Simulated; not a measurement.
# MnCrSb2: magnetic order and moments

An exercise on one series of results from a longer session: the logs are not shown, and one member is left open.

Method: DFT PBE, scalar-relativistic, plane waves, PAW.

1 further run of the same task is left out (it didn't finish).

**The structure to begin with**

It takes space group P-3m1 (No. 164, trigonal). Conventional cell: a = 4.050 Å, b = 4.050 Å, c = 5.679 Å, α = 90.00°, β = 90.00°, γ = 120.00°. Mn (site symmetry -3m) has 6 Sb at 2.73 Å and 2 Cr at 2.84 Å as nearest neighbours. Cr (site symmetry -3m) has 6 Sb at 2.74 Å and 2 Mn at 2.84 Å as nearest neighbours. Sb (site symmetry 3m) is surrounded by 3 Mn at 2.73 Å and 3 Cr at 2.74 Å.

Structure file:

```
Mn Cr Sb
1.0
     4.04971    0.00000    0.00000
    -2.02486    3.50715    0.00000
     0.00000    0.00000    5.67857
Mn Cr Sb
1 1 2
Direct
  0.00000 0.00000 0.00000
  0.00000 0.00000 0.50000
  0.33333 0.66667 0.24932
  0.66667 0.33333 0.75068
```

Source of the structure: the Materials Project (structure only). It is taken as it stands there.

Set-up of the first run:

Input file input.yaml:

```yaml
crystal:
  lattice:
    - [4.049711593, 0.0, 0.0]
    - [-2.0248557965, 3.5071531175, 0.0]
    - [0.0, 0.0, 5.678574]
  atoms:
    - { symbol: Mn, position: [0.0, 0.0, 0.0], spin: 4.0 }
    - { symbol: Cr, position: [0.0, 0.0, 0.5], spin: 3.0 }
    - { symbol: Sb, position: [0.33333333, 0.66666667, 0.249319] }
    - { symbol: Sb, position: [0.66666667, 0.33333333, 0.750681] }
basis:
  ecutwfc: 420
kpoints:
  mp_grid: { grid: [6, 6, 4] }
hamiltonian:
  xc: pbe
scf:
  occupations: { method: gaussian, width: 0.1 }
output:
  forces: true
  stress: true
  eigenvalues: true
  populations: true
magnetization:
  spin_polarized: true
```

Command:

```sh
> dft run input.yaml --threads 1 --pin off --max-ram 2560MiB --backend cpu --events-out ev --progress --plain --runs-dir out
```

Steps of the session up to this table: Probe: one point at the start; The base run; Start: no spin polarisation; Start: ferromagnetic; Magnetic start: large parallel starting moments; Start: ferrimagnetic in the cell, signs +-; Magnetic start: antiferromagnetic, doubled cell, propagation vector (0, 0, 1/2); Start: antiferromagnetic, doubled cell, propagation vector (0, 1/2, 0); Magnetic start: small parallel starting moments.

One of the session's tables, all rows but one given; the rest of the session is left out.

It belongs to the step «Which state is lowest». 

```
                                                          start  energy above the lowest (meV/atom)  pressure (GPa)
                                                  ferromagnetic                                0.00             0.0
                                large parallel starting moments                                0.00             0.0
                                small parallel starting moments                                0.00             0.0
antiferromagnetic, doubled cell, propagation vector (0, 0, 1/2)                                   ?               ?
                            ferrimagnetic in the cell, signs +-                                21.8             0.5
antiferromagnetic, doubled cell, propagation vector (0, 1/2, 0)                                52.7            -0.5
                                                        no spin                                 361           -10.3
```

Q: Estimate the row for antiferromagnetic, doubled cell, propagation vector (0, 0, 1/2) from the others.

As computed: energy above the lowest (meV/atom): 9.88; pressure (GPa): 0.1. In the column «energy above the lowest (meV/atom)» it lies between small parallel starting moments (0.00) and ferrimagnetic in the cell, signs +- (21.8).

To keep in mind: Warnings in the runs' records: stability check not made.

Run times: 9 of the runs behind this (PBE single point; inputs of 4 to 8 atoms) took 15 s to 3.5 min of wall time each (median 57 s), on one thread of Intel Xeon Platinum 8488C (Sapphire Rapids). The hosts were shared, and the program was a development build.
